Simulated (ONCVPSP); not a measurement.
**Ga: generating and testing an ONCV potential**

Do these settings give a usable potential? It is generated, then checked for transferability, scattering, ghosts and hardness.

Method: ONCVPSP 4.0.1.1 (patched build), PBEsol, scalar-relativistic.

### Step 1. The atom and the settings

The settings as typed:

```json
{
  "element": "gallium (Ga, Z = 31)",
  "type": "optimised norm-conserving Vanderbilt (ONCV)",
  "frozen core": "[Ar]",
  "valence charge": "13",
  "reference configuration": "3d10 4s2 4p1",
  "partial waves": "4s: rc 1.65 bohr, ncon 3, nbas 7, qcut 4.1 1/bohr, 1 projector; 4p: rc 1.75 bohr, ncon 3, nbas 6, qcut 4.4 1/bohr, 2 projectors, debl 1.7 Ha; 3d: rc 1.15 bohr, ncon 3, nbas 7, qcut 11.5 1/bohr, local",
  "local potential": "the d channel",
  "core correction": "Teter function, fcfact 5.75, rcfact 1.45"
}
```

An earlier all-electron run gives the scale for the radii.

All-electron outer shells of the reference configuration (PBEsol, scalar-relativistic, ld1.x):

```
shell  level (eV)  outermost node (bohr)  outermost maximum (bohr)
   3s     -147.78                   0.27                      0.56
   3p      -98.68                   0.24                      0.56
   3d      -19.16                      –                      0.53
   4s       -8.96                   0.81                      1.90
   4p       -2.57                   0.87                      2.53
```

### Step 2. Generation

Ga.dat

```
# ATOM AND REFERENCE CONFIGURATION
# atsym  z   nc   nv     iexc    psfile
  Ga 31.00    5    3  -116133      upf
#
#   n    l    f
    1    0    2.00
    2    0    2.00
    2    1    6.00
    3    0    2.00
    3    1    6.00
    3    2   10.00
    4    0    2.00
    4    1    1.00
#
# PSEUDOPOTENTIAL AND OPTIMIZATION
# lmax
    2
#
#   l,   rc,      ep,       ncon, nbas, qcut
    0    1.65    0.00    3    7    4.10
    1    1.75    0.00    3    6    4.40
    2    1.15    0.00    3    7   11.50
#
# LOCAL POTENTIAL
# lloc, lpopt,  rc(5),   dvloc0
    2    5    1.15    0.00
#
# VANDERBILT-KLEINMAN-BYLANDER PROJECTORs
# l, nproj, debl
    0    1    3.60
    1    2    1.70
    2    0    3.50
#
# MODEL CORE CHARGE
# icmod, fcfact, rcfact
    3    5.75    1.45
#
# LOG DERIVATIVE ANALYSIS
# epsh1, epsh2, depsh
   -2.00    5.00    0.02
#
# OUTPUT GRID
# rlmax, drl
    6.00    0.01
#
# TEST CONFIGURATIONS
# ncnf
    4
# nvcnf
#   n    l    f
    3
    3    2   10.00
    4    0    2.00
    4    1    0.00
#
    3
    3    2   10.00
    4    0    1.00
    4    1    0.00
#
    3
    3    2   10.00
    4    0    0.00
    4    1    0.00
#
    3
    3    2    9.00
    4    0    2.00
    4    1    1.00
#
```

Run with:

```sh
$ oncvpsp.x < Ga.dat > Ga.out
```

Output in Ga.out (without the consistency checks and plot data):

```text
ONCVPSP  (Optimized Norm-Conservinng Vanderbilt PSeudopotential)
scalar-relativistic version 4.0.1.1, modified

#   n    l    f        energy (Ha)
    1    0    2.00    -3.7561965E+02
    2    0    2.00    -4.6348649E+01
    2    1    6.00    -4.0359209E+01
    3    0    2.00    -5.4307204E+00
    3    1    6.00    -3.6264969E+00
    3    2   10.00    -7.0419174E-01
    4    0    2.00    -3.2937413E-01
    4    1    1.00    -9.4479440E-02

Reference configufation results
  iterations    32
  all-electron total energy (Ha)   -1.94245904D+03

Begin loop to  construct optimized pseudo wave functions
and semi-local pseudopoentials for all angular momenta

Calculating optimized projector #   1

 for l=   0

    Fraction of norm inside rc  0.230416
    Optimizing pswf for qcut=   4.10 a_B^-1,  ecut=   8.39 Ha
    Residual kinetic energy error=  3.19D-04 Ha

    Energy error per electron        Cutoff
         Ha          eV             Ha
         0.01000     0.27211        4.82
         0.00100     0.02721        7.25
         0.00010     0.00272       14.13
         0.00001     0.00027       44.60

   Wellstate for l =  1  n =  5
     eigenvalue =   1.6055
     asymptotic potential =   2.1055
     half-point radius =  3.1140

Calculating optimized projector #   1

 for l=   1

    Fraction of norm inside rc  0.101422
    Optimizing pswf for qcut=   4.41 a_B^-1,  ecut=   9.71 Ha
    Residual kinetic energy error=  2.18D-05 Ha

    Energy error per electron        Cutoff
         Ha          eV             Ha
         0.01000     0.27211        1.41
         0.00100     0.02721        5.11
         0.00010     0.00272        8.20
         0.00001     0.00027       12.55

Calculating optimized projector #   2

 for l=   1

    Fraction of norm inside rc  0.226216
    Optimizing pswf for qcut=   4.41 a_B^-1,  ecut=   9.71 Ha
    Residual kinetic energy error=  4.09D-03 Ha

    Energy error per electron        Cutoff
         Ha          eV             Ha
         0.01000     0.27211        6.82
         0.00100     0.02721       43.64
         0.00010     0.00272       69.81

Calculating optimized projector #   1

 for l=   2

    Fraction of norm inside rc  0.820445
    Optimizing pswf for qcut=  11.52 a_B^-1,  ecut=  66.30 Ha
    Residual kinetic energy error=  1.87D-04 Ha

    Energy error per electron        Cutoff
         Ha          eV             Ha
         0.01000     0.27211       52.64
         0.00100     0.02721       60.45
         0.00010     0.00272       91.09

Construct Vanderbilt / Kleinmman-Bylander projectors

B matrix Hermiticity error, ll=   1
   1   2    6.9655E-05

  Orthonormal projector coefficients  1.1286E+01  1.1291E+00

Model core correction analysis
  based on d2Exc/dn_idn_j

d2excae - all-electron derivatives

   -3.043060D-02   -6.147932D-03   -2.484510D-03
   -6.147153D-03   -3.283828D-02   -2.472083D-02
   -2.484224D-03   -2.471605D-02   -2.958694D-02

d2excps - pseudofunction derivatives with no core correction

   -4.757060D-02   -6.632980D-03   -2.530261D-03
   -6.632133D-03   -3.342471D-02   -2.492215D-02
   -2.529992D-03   -2.491770D-02   -2.963215D-02

rms 2nd derivative error    5.722098E-03

rmatch, rhocmatch    0.5676   44.6639

Teter function model core charge with specified parameters

d2excps - pseudofunction derivatives with core correction

   -3.298739D-02   -6.484629D-03   -2.485573D-03
   -6.483767D-03   -3.339834D-02   -2.491459D-02
   -2.485298D-03   -2.491013D-02   -2.963009D-02

rms 2nd derivative error    8.916022E-04

Pseudoatom total energy  -74.516208

Diagnostic tests using Vanderbilt-Kleinman-Bylander pseudopotentials
  1 or more projectors used as specified by nproj input data

   l    rcore       rmatch      e in        delta e   norm test  slope test

   0   1.6562013   1.7064872  -0.3293741   0.0000065   1.0000108   0.9998964

   1   1.7582998   1.8116856  -0.0944794  -0.0000043   0.9999715   1.0000537
   1   1.7582998   1.8116856   1.6055206   0.0003105   1.0001008   1.0001008

   2   1.1567361   1.1918571  -0.7041917  -0.0000636   0.9999577   0.9999382

 Testing for bound ghosts
   n   l    E NL Schr. Eq   E Basis Diag.   E Cutoff

       0                      -10.486281     45.32  WARNING - GHOST(-)
   1   0       -0.329368       -0.312698     45.32

   2   1       -0.094484       -0.046383     49.07

 Testing for highly-localized positive-energy ghosts
       l    <radius>/rc     E Basis Diag.   E Cutoff

       1        0.296541        0.913838     49.07  WARNING - GHOST(+)

Test configuration 0

   n   l     f        eae           eps        diff
   1   0  2.0000 -375.61965393
   2   0  2.0000  -46.34864928
   2   1  6.0000  -40.35920948
   3   0  2.0000   -5.43072042
   3   1  6.0000   -3.62649692
   3   2 10.0000   -0.70419174   -0.70425534   -6.36D-05
   4   0  2.0000   -0.32937413   -0.32936765    6.48D-06
   4   1  1.0000   -0.09447944   -0.09448370   -4.26D-06

    Total energies and differences
      AE_ref= -1.94245904D+03  AE_tst= -1.94245904D+03  dif=  0.00D+00
      PS_ref= -7.45162077D+01  PS_tst= -7.45162077D+01  dif=  2.84D-14
      PSP excitation error= -2.84D-14

Test configuration 1

   n   l     f        eae           eps        diff
   1   0  2.0000 -375.92733777
   2   0  2.0000  -46.65355864
   2   1  6.0000  -40.66447422
   3   0  2.0000   -5.73608184
   3   1  6.0000   -3.93199529
   3   2 10.0000   -1.00907077   -1.00744760    1.62D-03
   4   0  2.0000   -0.60131681   -0.60134339   -2.66D-05

    Total energies and differences
      AE_ref= -1.94245904D+03  AE_tst= -1.94225032D+03  dif=  2.09D-01
      PS_ref= -7.45162077D+01  PS_tst= -7.43074285D+01  dif=  2.09D-01
      PSP excitation error= -5.18D-05

Test configuration 2

   n   l     f        eae           eps        diff
   1   0  2.0000 -376.37605627
   2   0  2.0000  -47.09223196
   2   1  6.0000  -41.10399110
   3   0  2.0000   -6.17882276
   3   1  6.0000   -4.37474556
   3   2 10.0000   -1.44746884   -1.44247295    5.00D-03
   4   0  1.0000   -0.95668758   -0.95646816    2.19D-04

    Total energies and differences
      AE_ref= -1.94245904D+03  AE_tst= -1.94147356D+03  dif=  9.85D-01
      PS_ref= -7.45162077D+01  PS_tst= -7.35306323D+01  dif=  9.86D-01
      PSP excitation error= -9.38D-05

Test configuration 3

psatom: WARNING lschvkbb convergence error n,l,iter=   2   1   4
ea(ii),et,emin,emax -1.028513E-01 -1.131365E-01 -1.131365E-01 -1.131365E-01
run_config: WARNING for fully non-local PS atom, stg. 1
 WARNING no output for configuration 4

Test configuration 4

   n   l     f        eae           eps        diff
   1   0  2.0000 -376.33193440
   2   0  2.0000  -47.09367464
   2   1  6.0000  -41.10126073
   3   0  2.0000   -6.11857165
   3   1  6.0000   -4.30653983
   3   2  9.0000   -1.35728092   -1.37804428   -2.08D-02
   4   0  2.0000   -0.71135253   -0.70924561    2.11D-03
   4   1  1.0000   -0.40894435   -0.40643605    2.51D-03

    Total energies and differences
      AE_ref= -1.94245904D+03  AE_tst= -1.94144070D+03  dif=  1.02D+00
      PS_ref= -7.45162077D+01  PS_tst= -7.34873579D+01  dif=  1.03D+00
      PSP excitation error= -1.05D-02
```

It took 3.9 s on 1 thread of Neoverse-N1, shared host.

Partial waves on a coarse radial grid (AE all-electron, PS pseudo):

```tsv
r (bohr)	4p AE	4p PS
0.088	0.1158	0.0014
0.175	0.0817	0.0055
0.262	-0.0408	0.0124
0.350	-0.1469	0.0224
0.438	-0.2009	0.0355
0.525	-0.2058	0.0517
0.612	-0.1763	0.0712
0.700	-0.1247	0.0941
0.788	-0.0619	0.1202
0.875	0.0046	0.1489
0.962	0.0709	0.1801
1.050	0.1353	0.2137
1.138	0.1954	0.2486
1.225	0.2498	0.2838
1.312	0.2991	0.3190
1.400	0.3436	0.3539
1.487	0.3826	0.3871
1.575	0.4172	0.4186
1.662	0.4469	0.4471
1.750	0.4728	0.4728
1.838	0.4947	0.4947
1.925	0.5129	0.5129
2.012	0.5278	0.5278
2.100	0.5399	0.5399
2.188	0.5492	0.5492
2.275	0.5560	0.5560
```

Densities times 4π (e/bohr³); a dash where the program caps the true core:

```tsv
r (bohr)	pseudo valence	true core	model core
0.088	0.2799	–	247.7
0.262	13.38	–	185.8
0.438	41.52	66.63	102.1
0.612	40.9	37.16	40.05
0.788	20.49	15.06	10.06
0.962	8.112	5.354	1.359
1.138	3.811	1.785	0.04221
1.312	2.148	0.5924	0.00398
1.487	1.326	0.1955	0.002357
1.662	0.8847	0.06474	1.274e-05
1.838	0.6212	0.02148	0.0002258
2.012	0.4531	0.007291	1.003e-05
2.188	0.3363	0.002465	2.358e-05
```

### Step 3. The configuration tests of the same run

1 test gave no usable energy difference (3d10 4s0 4p0).

The tests as a table, with energies relative to 3d10 4s2 4p1.

| valence configuration | charge | ΔE all-electron (eV) | error AE − PS (meV) |
| --- | --- | --- | --- |
| 3d10 4s2 4p0 | +1 | 5.680 | -1.4 |
| 3d10 4s1 4p0 | +2 | 26.816 | -2.6 |
| 3d9 4s2 4p1 | +1 | 27.711 | -286 |

### Step 4. Scattering by logarithmic derivatives

Taken from the files of the generation run. The phase is arctan(r·R′/R) of the radial function R, unwrapped, with energies in Ha. A pole is an energy at which the radial function vanishes at the test radius. The pseudo phase is shifted by a multiple of π to meet the all-electron one at the reference energy. Levels narrower than the energy grid can be missing from the poles. The last column is the largest difference on the grid between −0.5 and +0.5 Ha.

| channel | radius (bohr) | reference (Ha) | poles AE | poles PS | window around the reference with phases within 0.05 rad (Ha) | largest difference near zero (rad) |
| --- | --- | --- | --- | --- | --- | --- |
| s | 1.68 | -0.33 | 2.98 | 2.11 | below 1.6 | 0.011 |
| p | 1.78 | -0.09 | 3.15 | 0.85, 3.17 | below 0.8 | 0.002 |
| d | 1.17 | -0.70 | 0.25 | 0.43 | -1.2 to 0.6 | 0.039 |

Phases (rad) along the scan:

```tsv
E (Ha)	d AE	d PS	p AE	p PS
-1.98	0.433	0.571	1.162	1.149
-1.62	-0.004	0.130	1.092	1.083
-1.26	-0.565	-0.509	0.991	0.984
-0.90	-1.006	-1.002	0.831	0.826
-0.54	-1.273	-1.271	0.555	0.553
-0.18	-1.439	-1.424	0.086	0.086
0.18	-1.552	-1.522	-0.486	-0.487
0.54	-1.639	-1.590	-0.899	-0.902
0.90	-1.711	-1.643	-1.136	-4.260
1.26	-1.778	-1.686	-1.277	-4.418
1.62	-1.844	-1.724	-1.370	-4.511
1.98	-1.915	-1.758	-1.435	-4.577
2.34	-1.995	-1.792	-1.486	-4.627
2.70	-2.092	-1.824	-1.527	-4.667
3.06	-2.215	-1.858	-1.562	-4.703
3.42	-2.378	-1.894	-1.595	-4.735
3.78	-2.599	-1.933	-1.627	-4.767
4.14	-2.887	-1.976	-1.660	-4.801
4.50	-3.223	-2.027	-1.696	-4.840
4.86	-3.544	-2.086	-1.739	-4.889
```

### Step 5. Plane-wave cutoff and ghosts

From the same output: the cutoffs (Ha) at which the residual kinetic energy of the hardest occupied pseudo-wave falls to 1 and 0.1 mHa per electron are 60 Ha and 91 Ha.

The program's own ghost test: GHOST(-) flagged for s at -285.3 eV; GHOST(+) flagged for p at 24.9 eV.

Cutoff (Ha) at which the first wave of each channel reaches a given error (Ha per electron):

```tsv
error	s	p	d
1.0e-02	4.8	1.4	52.6
3.2e-03	6.2	2.0	56.8
1.0e-03	7.3	5.1	60.4
3.2e-04	8.8	6.8	64.5
1.0e-04	14.1	8.2	91.1
3.2e-05	28.1	9.4	160.7
```

### Step 6. What came out

| quantity | value |
| --- | --- |
| cutoffs for 1 and 0.1 mHa per electron, occupied waves | 60 Ha and 91 Ha |
| bound ghosts | s at -285.35 eV |
| GHOST(+) flags | p at 25 eV |
| largest test error (AE − PS) | -286 meV, for 3d9 4s2 4p1 (1 test unsolved) |
| largest phase difference near zero energy, channels read | 0.039 rad |
| rms error of d²Exc/dn², without and with the model core | 5.72 and 0.89 mHa |

A bound ghost (s) makes it unfit for use: electrons can fall into a state that the atom doesn't have. The worst unpolarised test, 3d9 4s2 4p1, is off by 286 meV on 27.7 eV; by total energies transferability rates as poor. Of the tests 1 gave no usable energy difference, which is a warning in itself. The potential is hard: the looser tolerance needs 60 Ha. At the looser tolerance the 3d wave is the slowest; 4s needs 7 Ha. Of the channels read, d scatters worst near zero energy, by up to 0.04 rad. The pseudo curves have a pole with no partner nearby in the atom's: p at 0.85 Ha. At positive energy that is a spurious or a displaced resonance. The program also flags highly localised states, GHOST(+) (p).
